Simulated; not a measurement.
# Hg: one candidate of a structure search, part 4 of 4

The task: take a trial cell of Hg to zero force and stress, then test the end with a random kick.

DFT PBE, scalar-relativistic, plane waves, PAW.

## 9. Final relaxation (after the kick)

Input file input.yaml:

```yaml
crystal:
  lattice:
    - [6.1074771902, 0.008307088, 0.0]
    - [0.0037517805, 3.1642496205, 0.0]
    - [0.0, 0.0, 29.82744976]
  atoms:
    - { symbol: Hg, position: [0.2461918801, 0.5173001298, 0.2485078125] }
    - { symbol: Hg, position: [0.7461940792, 0.4945699034, 0.2489009929] }
    - { symbol: Hg, position: [0.253805601, 0.4823595041, 0.354561204] }
    - { symbol: Hg, position: [0.7538084396, 0.5057704626, 0.3549719279] }
  periodic: [true, true, false]
basis:
  ecutwfc: 420
kpoints:
  mp_grid: { grid: [8, 14, 1] }
hamiltonian:
  xc: pbe
scf:
  occupations: { method: gaussian, width: 0.1 }
output:
  forces: true
  stress: true
  eigenvalues: true
  write_density: true
  write_potential: true
  elf: true
  volumetric_format: npy
relax:
  adjacent_minimum: "off"
  f_tol: 0.01
  max_steps: 80
  cell: { stress_2d_tol: 0.02 }
```

On the command line:

```console
dft run input.yaml --threads 1 --pin off --max-ram 2048MiB --backend cpu --events-out ev --progress --plain --runs-dir out
```

The log of the run:

```text
Warning: RAYON_NUM_THREADS=1 ignored (pool sized by the plan → 1); use --threads N
Engine: dft, aarch64-unknown-linux-gnu
Pseudopotentials: kind: paw
Pseudopotential: Hg, paw, valence charge 20, recommended cutoff 420 eV (normal), Hg.paw
Functional definition: PBE
  parameter kappa = 0.804
  parameter beta = 0.06672455060314922
  exchange = pbe_x(kappa = kappa, mu = beta*pi^2/3)
  correlation = pbe_c(beta = beta)
Crystal: 4 atoms, lattice volume = 576.432 Å³
Basis set: ecut = 420 eV, 11317 PW (Γ), exchange–correlation on 90×48×400 points (8 copies of the dense FFT grid, shifted against one another)
Bands: 48, of which v1, the nominal top of the filled ones, is band 40 counted from 1 (39 counted from 0)
Symmetry: 1 space group operations
Space group: P1 (ITA 1), of the structure as read, at distance tolerance 8.3e-5 Å
k-points: 58 of 112 (time reversal used)
Non-local potential: Hg, projectors of the file, l = 0: 3, l = 1: 2, l = 2: 2, l = 3: 1
PAW form: soft (Blöchl's): semilocal exchange-correlation on the pseudo side does not see the compensation charge
PAW one-centre angular grid: Hg, 590 points (default); XC on 64 Gauss nodes
Initial density: superposition of atomic densities (neutral atoms: chi_scale 0, normalization atom), corrected by the library's trained network
Initial wavefunctions: pseudopotential atomic-orbital guess
Functional: x = pbe(κ = 0.804, μ = 0.2195149727645171), c = pbe(β = 0.06672455060314922)
SCF iter   1: F=—  HF=-55253.435094 eV  |F-HF|=—  |Δ(HF+E_count)|=         —  Δρ=5.73e-4  dr2=5.30e-3  ethr=1.77e-3  ⟨swp⟩=18.9  Hψ=18313  notcnv=0  defer=3
preconditioner: auto → LDOS  [metal: Δε(μ)=0.007 eV  Ē_g=9.416 eV  σ=0.100 eV  W_gap=0.04  n_scr=48 (ndim 8)  ℏωp=10.7 eV  f_vac=0.759  D(μ)=2.31/eV (n_scr^D=8)  β→1.0]
SCF iter   2: F=—  HF=-55253.443891 eV  |F-HF|=—  |Δ(HF+E_count)|=   8.80e-3  Δρ=4.79e-4  dr2=1.23e-3  ethr=6.63e-6  ⟨swp⟩=4.1  Hψ=8205  notcnv=0  defer=105
SCF iter   3: F=—  HF=-55253.443838 eV  |F-HF|=—  |Δ(HF+E_count)|=   5.24e-5  Δρ=2.94e-4  dr2=6.49e-4  ethr=1.54e-6  ⟨swp⟩=2.8  Hψ=5547  notcnv=0  defer=105
SCF iter   4: F=—  HF=-55253.443667 eV  |F-HF|=—  |Δ(HF+E_count)|=   1.72e-4  Δρ=5.66e-5  dr2=2.85e-5  ethr=8.11e-7  ⟨swp⟩=2.8  Hψ=4907  notcnv=0  defer=105
SCF iter   5: F=—  HF=-55253.443525 eV  |F-HF|=—  |Δ(HF+E_count)|=   1.42e-4  Δρ=1.66e-5  dr2=4.41e-6  ethr=3.57e-8  ⟨swp⟩=3.1  Hψ=5827  notcnv=0  defer=100
SCF iter   6: F=—  HF=-55253.443525 eV  |F-HF|=—  |Δ(HF+E_count)|=   1.18e-7  Δρ=5.96e-6  dr2=1.74e-7  ethr=5.51e-9  ⟨swp⟩=3.0  Hψ=4954  notcnv=0  defer=100
iter 7 did not close the SCF: its close was put off until two iterations running show no level that it waits for move by more than its bar (scf_convergence_deferred on its scf_iter line)
SCF iter   7: F=-55253.443525 eV  HF=-55253.443525 eV  |F-HF|=1.19e-9  |Δ(HF+E_count)|=   3.04e-7  Δρ=2.64e-6  dr2=6.50e-8  ethr=1.25e-10  ⟨swp⟩=26.7  Hψ=28937  notcnv=0
iter 8 did not close the SCF: its close was put off until two iterations running show no level that it waits for move by more than its bar (scf_convergence_deferred on its scf_iter line)
SCF iter   8: F=-55253.443525 eV  HF=-55253.443525 eV  |F-HF|=1.76e-8  |Δ(HF+E_count)|=   1.38e-8  Δρ=9.20e-7  dr2=5.40e-9  ethr=8.12e-11  ⟨swp⟩=11.8  Hψ=21476  notcnv=0
```

Run time: 3.9 min. Hardware: 1 thread of Arm Neoverse V1, shared host.

Time ran out before the run ended; nothing from it is used below.

## 10. Summary of results

What follows sums up all 4 parts. Changes of volume or cell count from the first structure of part 1.

| quantity | value |
| --- | --- |
| symmetry at the first end (tolerance 0.05 Å) | layer group p4/mmm (No. 61) |
| relaxed cell | a = 3.191 Å, b = 3.191 Å, γ = 90.0° |
| area | 5.09 Å²/atom |
| thickness between outermost nuclei | 3.32 Å |
| energy over the standard state | +0.08 eV/atom |
| gap on the mesh | none (metal) |

What this shows: The layer group p4/mmm (No. 61) is kept, and the area per atom shrinks by 2.9 % from the first guess. It lies above the element's standard state, so it is metastable at best. The kick test gives no clear verdict at this accuracy. Spin-orbit coupling is left out for Hg.
